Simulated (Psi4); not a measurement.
# BSiH4O2F (SMILES OB(F)O[SiH3]) at CAM-B3LYP/pcseg-2 (density fitting, sweep point 10)

Aim: the energy change on altering one bond length of BSiH4O2F at CAM-B3LYP/pcseg-2 (density fitting, sweep point 10), from 2 runs. 

Program for the calculation: Psi4 1.11.

## Step 1: The structure to begin with

BSiH4O2F: 9 atoms, total charge 0, spin state singlet. SMILES: `OB(F)O[SiH3]`. The coordinates come from a PBE0-D4/def2-TZVP relaxation. This is one conformer, not always the lowest.

Bond lengths: O1–B2 1.359 Å, B2–F3 1.334 Å, B2–O4 1.348 Å, O4–Si5 1.655 Å, O1–H6 0.960 Å, Si5–H7 1.480 Å, Si5–H8 1.484 Å, Si5–H9 1.484 Å. Some angles: O1–B2–F3 120.0°, O1–B2–O4 121.1°, F3–B2–O4 118.9°, B2–O4–Si5 131.9°, B2–O1–H6 113.4°, O4–Si5–H7 106.4°, O4–Si5–H8 110.2°, O4–Si5–H9 110.2°, H7–Si5–H8 110.1°, H7–Si5–H9 110.1°.

## Step 2: The energy at CAM-B3LYP/pcseg-2 (density fitting, sweep point 10)

Contents of calc.dat:

```
memory 1.6 GB

molecule system {
  0 1
  O     -3.05020694     1.05201053     0.74455209
  B     -0.74719771     2.18660210     0.66650640
  F     -0.52402105     4.63134079     1.24325082
  O      1.33962685     0.88231313     0.01171630
  Si     1.76538215    -2.10685566    -0.80313360
  H     -4.38888892     2.17299607     1.23606986
  H      4.50113866    -2.40732211    -1.30561178
  H      0.29196269    -2.69777302    -3.11389071
  H      0.97925608    -3.80023924     1.28841527
  units bohr
  symmetry c1
}

set {
  basis pcseg-2
  puream true
  scf_type df
  dft_radial_points 99
  dft_spherical_points 590
}

energy('cam-b3lyp')
```

The run is started by

```
$ psi4 -i calc.dat -o calc.out -n 1
```

calc.out, cut to the lines that bear on the results:

```text
[...]
  Running in c1 symmetry.
[...]
  Nuclear repulsion =  222.106224998276275
[...]
  Multiplicity = 1
[...]
  Nalpha       = 24
  Nbeta        = 24
[...]
    Number of basis functions: 210
[...]
   @DF-RKS iter   1:  -567.01710042721072   -6.65519e-01   4.50765e-03 ADIIS/DIIS
[...]
   @DF-RKS iter   8:  -567.31497662770857   -2.03235e-07   7.71319e-07 DIIS
[...]
    Orbital Energies [Eh]
    ---------------------
    Doubly Occupied:
       1A    -66.188040     2A    -24.755589     3A    -19.230590
       4A    -19.212941     5A     -6.922363     6A     -5.369998
       7A     -3.729498     8A     -3.727132     9A     -3.727118
      10A     -1.296853    11A     -1.136793    12A     -1.101881
      13A     -0.685927    14A     -0.650143    15A     -0.615951
      16A     -0.559285    17A     -0.553057    18A     -0.511287
      19A     -0.479922    20A     -0.470055    21A     -0.454627
      22A     -0.437197    23A     -0.398796    24A     -0.393669
[...]
  @DF-RKS Final Energy:  -567.31497662770857
   => Energetics <=
    Nuclear Repulsion Energy =            222.1062249982762751
    One-Electron Energy =               -1225.7855931492308628
    Two-Electron Energy =                 476.8276571088624110
    DFT Exchange-Correlation Energy =     -40.4632655856164973
    Empirical Dispersion Energy =           0.0000000000000000
    VV10 Nonlocal Energy =                  0.0000000000000000
    Total Energy =                       -567.3149766277085746
[...]
 Multipole Moments:
 ------------------------------------------------------------------------------------
     Multipole            Electronic (a.u.)      Nuclear  (a.u.)        Total (a.u.)
 ------------------------------------------------------------------------------------
 L = 1.  Multiply by 2.5417464519 to convert [e a0] to [Debye]
 Dipole X            :         -1.7589243            1.2854045           -0.4735199
 Dipole Y            :          7.3591637           -7.5942871           -0.2351234
 Dipole Z            :          2.1184320           -2.1025089            0.0159231
 Magnitude           :                                                    0.5289212
[...]
```

Wall time 30 s (1 thread of INTEL XEON PLATINUM 8581C at 2.10GHz (Emerald Rapids), shared host); peak memory 1.3 GiB.

## Step 3: The distorted shape, same level

Contents of calc.in:

```
memory 1600 mb

molecule {
  0 1
  O     -4.41804929     1.20223998     0.99578551
  B     -2.11504006     2.33683155     0.91773982
  F     -1.89186340     4.78157023     1.49448424
  O     -0.02821550     1.03254258     0.26294972
  Si     0.39753980    -1.95662621    -0.55190018
  H     -5.75673127     2.32322552     1.48730328
  H      4.50113866    -2.40732211    -1.30561178
  H     -1.07587966    -2.54754357    -2.86265729
  H     -0.38858627    -3.65000979     1.53964869
  units bohr
  symmetry c1
}

set globals {
  reference rks
  puream true
  scf_type df
  dft_radial_points 99
  dft_spherical_points 590
}

energy("cam-b3lyp/pcseg-2")
```

The run is started by

```
$ psi4 calc.in calc.out -n 1
```

calc.out, cut to the lines that bear on the results:

```text
[...]
  Running in c1 symmetry.
[...]
  Nuclear repulsion =  219.684446693999547
[...]
  Multiplicity = 1
[...]
  Nalpha       = 24
  Nbeta        = 24
[...]
    Number of basis functions: 210
[...]
   @DF-RKS iter   1:  -566.93125476758962   -7.33199e-01   4.52953e-03 ADIIS/DIIS
[...]
   @DF-RKS iter   9:  -567.23766726351994   -2.11804e-08   1.85382e-07 DIIS
[...]
    Orbital Energies [Eh]
    ---------------------
    Doubly Occupied:
       1A    -66.232529     2A    -24.761993     3A    -19.238085
       4A    -19.226345     5A     -6.932097     6A     -5.407455
       7A     -3.767037     8A     -3.766092     9A     -3.764016
      10A     -1.303179    11A     -1.145303    12A     -1.113310
      13A     -0.693028    14A     -0.657576    15A     -0.620796
      16A     -0.563257    17A     -0.560372    18A     -0.520183
      19A     -0.490614    20A     -0.470343    21A     -0.455578
      22A     -0.446167    23A     -0.407199    24A     -0.339062
[...]
  @DF-RKS Final Energy:  -567.23766726351994
   => Energetics <=
    Nuclear Repulsion Energy =            219.6844466939995471
    One-Electron Energy =               -1220.3041961310400438
    Two-Electron Energy =                 473.7482615014515090
    DFT Exchange-Correlation Energy =     -40.3661793279310643
    Empirical Dispersion Energy =           0.0000000000000000
    VV10 Nonlocal Energy =                  0.0000000000000000
    Total Energy =                       -567.2376672635199384
[...]
 Multipole Moments:
 ------------------------------------------------------------------------------------
     Multipole            Electronic (a.u.)      Nuclear  (a.u.)        Total (a.u.)
 ------------------------------------------------------------------------------------
 L = 1.  Multiply by 2.5417464519 to convert [e a0] to [Debye]
 Dipole X            :         -2.9427958            1.9493517           -0.9934441
 Dipole Y            :          7.5258192           -7.6672081           -0.1413889
 Dipole Z            :          2.3450638           -2.2244569            0.1206069
 Magnitude           :                                                    1.0106770
[...]
```

Wall time 32 s (1 thread of INTEL XEON PLATINUM 8581C at 2.10GHz (Emerald Rapids), shared host); peak memory 1.3 GiB.

## Step 4: What came out

At CAM-B3LYP/pcseg-2 (density fitting, sweep point 10):

| quantity | value |
| --- | --- |
| first shape: total energy | -567.31498 Eh |
| first shape: dipole moment | 1.34 D |
| first shape: HOMO energy | -10.71 eV |
| first shape: LUMO energy | 0.70 eV |
| first shape: HOMO–LUMO gap | 11.41 eV |
| distorted shape: total energy | -567.23767 Eh |
| distorted shape: dipole moment | 2.57 D |
| distorted shape: HOMO energy | -9.23 eV |
| distorted shape: LUMO energy | -0.31 eV |
| distorted shape: HOMO–LUMO gap | 8.91 eV |
| energy change with the Si5–H7 bond stretched from 1.480 to 2.221 Å | 2.104 eV |

**Reading.** With the Si5–H7 bond stretched from 1.480 to 2.221 Å the energy rises by 2.10 eV (203 kJ/mol). The first shape isn't relaxed at this level, so the change isn't measured from a minimum.
